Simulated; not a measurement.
# Lu3AlN: from a guess to a relaxed structure, part 3 of 3

Where does this trial cell of Lu3AlN go when cell and atoms are let free?

DFT PBE, scalar-relativistic, plane waves, PAW. Earlier steps stand in the parts before.

### Step 4. Full relaxation

The end of the coarse run is made exact in the group found at a tolerance of 0.06 Å and reduced to its primitive cell.

input.yaml reads:

```yaml
crystal:
  lattice:
    - [2.8990475099, 1.6737658602, 4.8597939583]
    - [-2.8990475099, 1.6737658602, 4.8597939583]
    - [0.0, -3.3475317205, 4.8597939583]
  atoms:
    - { symbol: Lu, position: [0.5, 0.5, 0.0] }
    - { symbol: Lu, position: [0.0, 0.5, 0.5] }
    - { symbol: Lu, position: [0.5, 0.0, 0.5] }
    - { symbol: Al, position: [0.5, 0.5, 0.5] }
    - { symbol: "N", position: [0.0, 0.0, 0.0] }
basis:
  ecutwfc: 420
kpoints:
  mp_grid: { grid: [12, 12, 12] }
hamiltonian:
  xc: pbe
scf:
  occupations: { method: gaussian, width: 0.1 }
output:
  forces: true
  stress: true
  eigenvalues: true
relax:
  adjacent_minimum: "off"
  f_tol: 0.01
  max_steps: 80
  cell: { stress_tol: 0.05 }
```

Started as:

```sh
> dft run input.yaml --threads 1 --pin off --max-ram 2560MiB --backend cpu --events-out ev --progress --plain --runs-dir out
```

Standard output:

```text
Warning: RAYON_NUM_THREADS=1 ignored (pool sized by the plan → 1); use --threads N
Engine: dft, x86_64-unknown-linux-gnu
Pseudopotentials: kind: paw
Pseudopotential: Lu, paw, valence charge 25, recommended cutoff 420 eV (normal), Lu.paw
Pseudopotential: Al, paw, valence charge 3, recommended cutoff 420 eV (normal), Al.paw
Pseudopotential: N, paw, valence charge 5, recommended cutoff 420 eV (normal), N.paw
Functional definition: PBE
  parameter kappa = 0.804
  parameter beta = 0.06672455060314922
  exchange = pbe_x(kappa = kappa, mu = beta*pi^2/3)
  correlation = pbe_c(beta = beta)
Crystal: 5 atoms, lattice volume = 141.488 Å³
Basis set: ecut = 420 eV, 2747 PW (Γ), exchange–correlation on 80×80×80 points (8 copies of the dense FFT grid, shifted against one another)
Bands: 50, of which v1, the nominal top of the filled ones, is band 42 counted from 1 (41 counted from 0)
Symmetry: 12 space group operations
Space group: R-3m (ITA 166), of the structure as read, at distance tolerance 5.2e-5 Å
k-points: 189 of 1728
Non-local potential: Lu, projectors of the file, l = 0: 3, l = 1: 2, l = 2: 2, l = 3: 3
Non-local potential: Al, projectors of the file, l = 0: 2, l = 1: 2, l = 2: 1
Non-local potential: N, projectors of the file, l = 0: 2, l = 1: 2, l = 2: 1
PAW form: soft (Blöchl's): semilocal exchange-correlation on the pseudo side does not see the compensation charge
PAW one-centre angular grid: Lu, 590 points (default); XC on 64 Gauss nodes
PAW one-centre angular grid: Al, 110 points (default); XC on 64 Gauss nodes
PAW one-centre angular grid: N, 110 points (default); XC on 64 Gauss nodes
Initial density: superposition of atomic densities (neutral atoms: chi_scale 0, normalization atom), corrected by the library's trained network
Initial wavefunctions: pseudopotential atomic-orbital guess
Functional: x = pbe(κ = 0.804, μ = 0.2195149727645171), c = pbe(β = 0.06672455060314922)
SCF iter   1: F=—  HF=-45113.590230 eV  |F-HF|=—  |Δ(HF+E_count)|=         —  Δρ=5.22e-3  dr2=8.99e-2  ethr=1.77e-3  ⟨swp⟩=8.4  Hψ=43137  notcnv=0
preconditioner: auto → LDOS  [metal: Δε(μ)=0.005 eV  Ē_g=11.627 eV  σ=0.100 eV  W_gap=0.03  n_scr=32 (ndim 8)  ℏωp=27.4 eV  f_vac=0.138  D(μ)=3.67/eV (n_scr^D=20)  β→1.0]
SCF iter   2: F=—  HF=-45113.573975 eV  |F-HF|=—  |Δ(HF+E_count)|=   1.63e-2  Δρ=2.80e-3  dr2=9.39e-3  ethr=1.08e-4  ⟨swp⟩=2.5  Hψ=20040  notcnv=0  defer=113
SCF iter   3: F=—  HF=-45113.577047 eV  |F-HF|=—  |Δ(HF+E_count)|=   3.07e-3  Δρ=2.35e-3  dr2=5.43e-3  ethr=1.13e-5  ⟨swp⟩=3.2  Hψ=24075  notcnv=0  defer=114
SCF iter   4: F=—  HF=-45113.570354 eV  |F-HF|=—  |Δ(HF+E_count)|=   6.69e-3  Δρ=5.46e-4  dr2=3.12e-4  ethr=6.54e-6  ⟨swp⟩=3.2  Hψ=25214  notcnv=0  defer=62
SCF iter   5: F=—  HF=-45113.570132 eV  |F-HF|=—  |Δ(HF+E_count)|=   2.21e-4  Δρ=1.75e-4  dr2=4.93e-5  ethr=3.75e-7  ⟨swp⟩=2.3  Hψ=19083  notcnv=0  defer=62
SCF iter   6: F=—  HF=-45113.570117 eV  |F-HF|=—  |Δ(HF+E_count)|=   1.57e-5  Δρ=3.31e-5  dr2=1.15e-6  ethr=5.94e-8  ⟨swp⟩=2.6  Hψ=20383  notcnv=0  defer=62
SCF iter   7: F=-45113.570117 eV  HF=-45113.570117 eV  |F-HF|=8.61e-9  |Δ(HF+E_count)|=   4.31e-9  Δρ=6.90e-6  dr2=7.94e-8  ethr=1.20e-10  ⟨swp⟩=13.2  Hψ=76529  notcnv=0
SCF 1 converged in 7 iterations: F = -45113.570117 eV  dr2 = 7.94e-8
relax step   1: F+E_penalty+E_count = -45113.57011666 eV  Δ(F+E_penalty+E_count) = +0.000e0 eV  max|allowed force component| = 4.495e-28 eV/Å  Δτ_max = 0.0000 Å  P = +0.017 GPa  Ω = 141.488 Å³  (7 SCF iters, dr2 threshold 1.00e-7 eV, accepted)
Crystal: 5 atoms, lattice volume = 141.581 Å³
Basis set: ecut = 420 eV, 2759 PW (Γ), exchange–correlation on 80×80×80 points (8 copies of the dense FFT grid, shifted against one another)
Initial density: handed on by an earlier stage of this run
Initial wavefunctions: those handed on with the density
iter 1 solved again at ethr=2.58e-7 eV; its pass at ethr=3.10e-3 eV (dr2=2.14e-4 eV) is discarded
SCF iter   1: F=—  HF=-45113.570192 eV  |F-HF|=—  |Δ(HF+E_count)|=         —  Δρ=2.44e-4  dr2=2.02e-4  ethr=2.58e-7  ⟨swp⟩=3.1  Hψ=54150  notcnv=0
preconditioner: auto → LDOS  [metal: Δε(μ)=0.011 eV  Ē_g=11.629 eV  σ=0.100 eV  W_gap=0.06  n_scr=32 (ndim 8)  ℏωp=27.4 eV  f_vac=0.141  D(μ)=3.50/eV (n_scr^D=14)  β→1.0]
SCF iter   2: F=—  HF=-45113.570157 eV  |F-HF|=—  |Δ(HF+E_count)|=   3.51e-5  Δρ=7.63e-5  dr2=4.85e-6  ethr=2.43e-7  ⟨swp⟩=2.0  Hψ=12239  notcnv=0
SCF iter   3: F=—  HF=-45113.570161 eV  |F-HF|=—  |Δ(HF+E_count)|=   4.08e-6  Δρ=5.22e-5  dr2=3.87e-6  ethr=5.85e-9  ⟨swp⟩=3.4  Hψ=24886  notcnv=0
SCF iter   4: F=—  HF=-45113.570160 eV  |F-HF|=—  |Δ(HF+E_count)|=   1.06e-6  Δρ=3.50e-5  dr2=1.36e-6  ethr=4.66e-9  ⟨swp⟩=3.0  Hψ=20994  notcnv=0
SCF iter   5: F=—  HF=-45113.570159 eV  |F-HF|=—  |Δ(HF+E_count)|=   1.11e-6  Δρ=8.28e-6  dr2=8.80e-8  ethr=1.64e-9  ⟨swp⟩=3.0  Hψ=23880  notcnv=0
SCF iter   6: F=-45113.570159 eV  HF=-45113.570159 eV  |F-HF|=9.34e-9  |Δ(HF+E_count)|=   4.22e-8  Δρ=1.87e-6  dr2=3.93e-9  ethr=2.86e-11  ⟨swp⟩=9.1  Hψ=60121  notcnv=0
SCF 2 converged in 6 iterations: F = -45113.570159 eV  dr2 = 3.93e-9
relax step   2: F+E_penalty+E_count = -45113.57015875 eV  Δ(F+E_penalty+E_count) = -4.209e-5 eV  max|allowed force component| = 2.424e-28 eV/Å  Δτ_max = 0.0000 Å  P = +0.001 GPa  Ω = 141.581 Å³  energy of the carried Pulay correction = -5.607e-5 eV  (6 SCF iters, dr2 threshold 2.38e-8 eV, accepted)
Initial wavefunctions: pseudopotential atomic-orbital guess (no wavefunctions were taken with the density)
iter 1 solved again at ethr=5.40e-7 eV; its pass at ethr=3.10e-3 eV (dr2=4.48e-4 eV) is discarded
SCF iter   1: F=—  HF=-45113.570200 eV  |F-HF|=—  |Δ(HF+E_count)|=         —  Δρ=2.25e-5  dr2=4.57e-8  ethr=5.40e-7  ⟨swp⟩=4.2  Hψ=76103  notcnv=0
eigensolver tolerance schedule: the retry pair's looser diagonalisation over-reported the residual by 9801.05 of it (diagonalisation noise at an unbounded share of the residual, at the tolerance the schedule requests for it); recorded, not acted on — ethr = c·dr2/N_el stays at c = 1.0e-1
preconditioner: auto → LDOS  [metal: Δε(μ)=0.009 eV  Ē_g=11.629 eV  σ=0.100 eV  W_gap=0.05  n_scr=32 (ndim 8)  ℏωp=27.4 eV  f_vac=0.140  D(μ)=3.52/eV (n_scr^D=14)  β→1.0]
SCF iter   2: F=—  HF=-45113.570214 eV  |F-HF|=—  |Δ(HF+E_count)|=   1.47e-5  Δρ=1.58e-5  dr2=2.30e-7  ethr=5.51e-11  ⟨swp⟩=4.6  Hψ=34994  notcnv=0
SCF iter   3: F=—  HF=-45113.570214 eV  |F-HF|=—  |Δ(HF+E_count)|=   2.82e-7  Δρ=3.18e-6  dr2=6.32e-9  ethr=5.51e-11  ⟨swp⟩=3.0  Hψ=21472  notcnv=0
SCF iter   4: F=—  HF=-45113.570214 eV  |F-HF|=—  |Δ(HF+E_count)|=   3.53e-9  Δρ=7.54e-7  dr2=4.58e-10  ethr=7.61e-12  ⟨swp⟩=2.0  Hψ=17335  notcnv=0
SCF iter   5: F=-45113.570214 eV  HF=-45113.570214 eV  |F-HF|=2.91e-11  |Δ(HF+E_count)|=  1.75e-10  Δρ=1.63e-7  dr2=4.57e-11  ethr=1.00e-12  ⟨swp⟩=7.3  Hψ=68220  notcnv=0
SCF 3 converged in 5 iterations: F = -45113.570214 eV  dr2 = 4.57e-11
relax step   3: F+E_penalty+E_count = -45113.57021396 eV  Δ(F+E_penalty+E_count) = -5.521e-5 eV  max|allowed force component| = 2.826e-28 eV/Å  Δτ_max = 0.0000 Å  P = +0.002 GPa  Ω = 141.581 Å³  stress off target by 2.55e-2 GPa  SCF on the basis re-selected at this cell (its energy is not comparable with the rows above)  (5 SCF iters)
basis re-selected at this cell: Δ(F+E_penalty+E_count) = -5.521e-5 eV, ΔP = +0.001 GPa vs the last step (what re-selecting the basis moved, of the pressure what is left beyond the Pulay correction that the steps carried, after the strain that the cell walked since its last selection, with what the two solves' SCF thresholds leave and, on support functions, any second-order correction that the steps lacked; it is no measure of the basis error at this ecutwfc). This SCF's stress stands 2.55e-2 GPa from its target on what of the cell is left free (relax.cell.stress_tol is 5.00e-2 GPa) and its largest allowed force component is 2.83e-28 eV/Å (relax.f_tol is 1.00e-2 eV/Å): within both
SCF converged after 5 iterations
Free energy (F): -45113.570214 eV
Harris-Foulkes:  -45113.570214 eV  (|F-HF|=2.91e-11)
Internal energy: -45113.552610 eV  (E = F + TS)
E sigma→0 (E₀):  -45113.561412 eV
Entropy (-TS):   -0.017604 eV (-3.521 meV/atom)
Fermi energy:    8.699852 eV
--- Per-component energies (eV) ---
  E_band       = -380.177403
  E_kinetic    = 1401.655222
  E_local      = -25875.009908  (includes V_loc(G=0)·N_el)
  E_nonlocal   = 1789.383819
  E_hartree    = 11073.874856
  E_xc         = -750.620242
  E_vxc        = -875.114307  (∫ρ·V_xc dr)
  E_paw        = -22718.230415  (= ΣΔE_a)
  E_vpaw       = 1031.158479  (= ΣTr[D̂ρ^β])
  E_aug_tail   = 0.000194  (compensation charges beyond the density's cutoff)
  E_ewald      = -10034.606136
  E_smearing   = -0.017604  (= −TS)
  E_closure    = -0.000000  (closes the sum)
  Σ components = -45113.570214   (vs F -45113.570214, Δ=0.00e0)
--- Forces (eV/Å), atoms counted from 1 ---
  atom   1  Lu    -0.00000000     0.00000000     0.00000000
  atom   2  Lu     0.00000000    -0.00000000    -0.00000000
  atom   3  Lu     0.00000000    -0.00000000     0.00000000
  atom   4  Al     0.00000000     0.00000000    -0.00000000
  atom   5  N      0.00000000     0.00000000    -0.00000000
  max |Σ_I F_I| component: 2.70e-28 eV/Å
--- Stress (GPa, compression-positive) ---
       -0.010375       0.000000       0.000000
        0.000000      -0.010375      -0.000000
        0.000000      -0.000000       0.025547
  P = ⅓ Tr σ = 0.0016 GPa (0.016 kbar)
--- Band table (eV; the first three rows and the last of 189) ---
  k-point 0: bands = ["-47.8049", "-47.6691", "-47.6691", "-19.4493", "-18.8458", "-18.8458", "-18.5570", "-18.3338", "-18.3338", "-18.0335", "-17.7974", "-17.7974", "-3.4712", "2.5167", "3.3349", "3.3771", "3.3771", "3.3879", "3.4081", "3.4174", "3.4174", "3.4701", "3.4701", "3.4783", "3.5122", "3.5122", "3.5142", "3.5390", "3.5390", "3.5468", "3.5468", "3.5617", "3.5640", "3.5640", "3.6000", "6.0517", "7.2351", "7.2351", "7.5825", "7.8098", "7.9717", "7.9717", "9.2927", "9.2927", "9.5437", "10.0751", "10.0751", "10.2259", "11.0984", "11.0984"]
  k-point 1: bands = ["-47.8029", "-47.6712", "-47.6691", "-19.4297", "-18.8433", "-18.8320", "-18.5536", "-18.3375", "-18.3338", "-18.0436", "-17.8253", "-17.8030", "-3.4607", "2.5531", "3.3369", "3.3781", "3.3792", "3.3895", "3.4094", "3.4178", "3.4191", "3.4702", "3.4713", "3.4792", "3.5112", "3.5121", "3.5133", "3.5353", "3.5386", "3.5424", "3.5464", "3.5592", "3.5618", "3.5637", "3.5960", "6.1020", "7.0585", "7.1408", "7.5800", "7.7988", "8.0757", "8.1328", "9.1858", "9.2426", "9.5468", "9.9485", "10.1776", "10.4076", "11.1119", "11.2657"]
  k-point 2: bands = ["-47.7970", "-47.6773", "-47.6691", "-19.3737", "-18.8342", "-18.7913", "-18.5436", "-18.3484", "-18.3341", "-18.0759", "-17.9061", "-17.8167", "-3.4317", "2.6550", "3.3428", "3.3803", "3.3856", "3.3945", "3.4137", "3.4190", "3.4240", "3.4701", "3.4748", "3.4819", "3.5081", "3.5102", "3.5117", "3.5227", "3.5325", "3.5374", "3.5443", "3.5519", "3.5569", "3.5634", "3.5858", "6.2223", "6.7537", "6.9705", "7.5407", "7.7843", "8.1872", "8.4893", "9.0282", "9.1604", "9.3160", "10.1019", "10.4249", "10.7475", "11.1515", "11.4373"]
  k-point 188: bands = ["-47.8049", "-47.6691", "-47.6691", "-19.4502", "-18.8460", "-18.8460", "-18.5639", "-18.3320", "-18.3320", "-18.0333", "-17.7974", "-17.7974", "-3.4584", "3.3301", "3.3407", "3.3772", "3.3772", "3.3963", "3.4168", "3.4168", "3.4654", "3.4695", "3.4695", "3.5134", "3.5134", "3.5148", "3.5387", "3.5387", "3.5509", "3.5509", "3.5621", "3.5646", "3.5646", "3.6001", "4.2135", "4.4024", "7.0170", "7.2315", "7.2315", "7.2826", "7.2826", "8.0152", "8.8645", "8.8645", "9.2701", "10.3514", "10.6605", "10.6605", "10.9704", "13.4511"]
--- Relaxed structure (2 steps of the walk, 2 accepted, 1 SCFs on fresh bases) ---
  F+E_penalty+E_count = -45113.57021396 eV   max|allowed force component| = 2.826e-28 eV/Å   (the final SCF, on the basis selected at the relaxed cell)
  cell:  # Å, volume = 141.5809 Å³
    - [2.8977097132687293, 1.6729934829724011, 4.867482573464771]
    - [-2.8977097132687293, 1.6729934829724011, 4.867482573464771]
    - [-1.038280380462557e-34, -3.345986965994881, 4.867482573447557]
  atoms:
    - { symbol: Lu, position: [0.4999999999999999, 0.4999999999999999, -5.551115123125783e-17] }
    - { symbol: Lu, position: [0.0, 0.49999999999999994, 0.5] }
    - { symbol: Lu, position: [0.49999999999999994, 0.0, 0.5] }
    - { symbol: Al, position: [0.4999999999999999, 0.4999999999999999, 0.49999999999999994] }
    - { symbol: N, position: [1.018019659991179e-35, -1.916113209051076e-35, 6.421512745441293e-38] }
```

It took 4.4 min on 1 thread of Intel Xeon at 2.70GHz, shared host; peak memory 1.1 GiB.

Step by step:

```csv
step,E - E(step 1) (eV/cell),largest force component (eV/Å),pressure (GPa),volume (Å³)
1,0.0000,0.0000,0.02,141.49
2,0.0000,0.0000,0.00,141.58
3,-0.0001,0.0000,0.00,141.58
```

Step 1 is the start. Step 3 repeats the geometry before it on a plane-wave basis chosen anew for that cell, so its energy need not be comparable with the rows above.

Lengths and angles in the start's conventional setting:

|  | before | after | change |
| --- | --- | --- | --- |
| a (Å) | 5.798 | 5.795 | 0.0 % |
| b (Å) | 5.798 | 5.795 | 0.0 % |
| c (Å) | 14.579 | 14.602 | +0.2 % |
| volume (Å³/atom) | 28.30 | 28.32 | +0.1 % |
| shortest distance (Å) | 2.899 | 2.898 | 0.0 % |
| space group (0.01 Å) | R-3m | R-3m | same |

The run keeps the 12 symmetry operations of the start, so it could not have lowered the symmetry.

### Step 5. What came out

The summary covers parts 1 to 3. Changes of volume or cell count from the first structure of part 1.

| quantity | value |
| --- | --- |
| symmetry at the end (tolerance 0.05 Å) | space group R-3m (No. 166) |
| conventional cell | a = 5.795 Å, b = 5.795 Å, c = 14.602 Å, α = 90.00°, β = 90.00°, γ = 120.00° |
| volume | 28.32 Å³/atom |
| energy over the elements (uncorrected; H, N, O, F and Cl as molecules) | +1.05 eV/atom |
| gap on the mesh | none (metal) |

The space group R-3m (No. 166) is kept, and the volume per atom grows by 19.6 % from the first guess. With a positive formation energy it can't be a ground state. No finished test with a distortion of lower symmetry is shown, so the end may be a saddle point. Spin-orbit coupling is left out for Lu. Spin polarisation is off in the runs that give these values; a magnetic solution could lie lower.
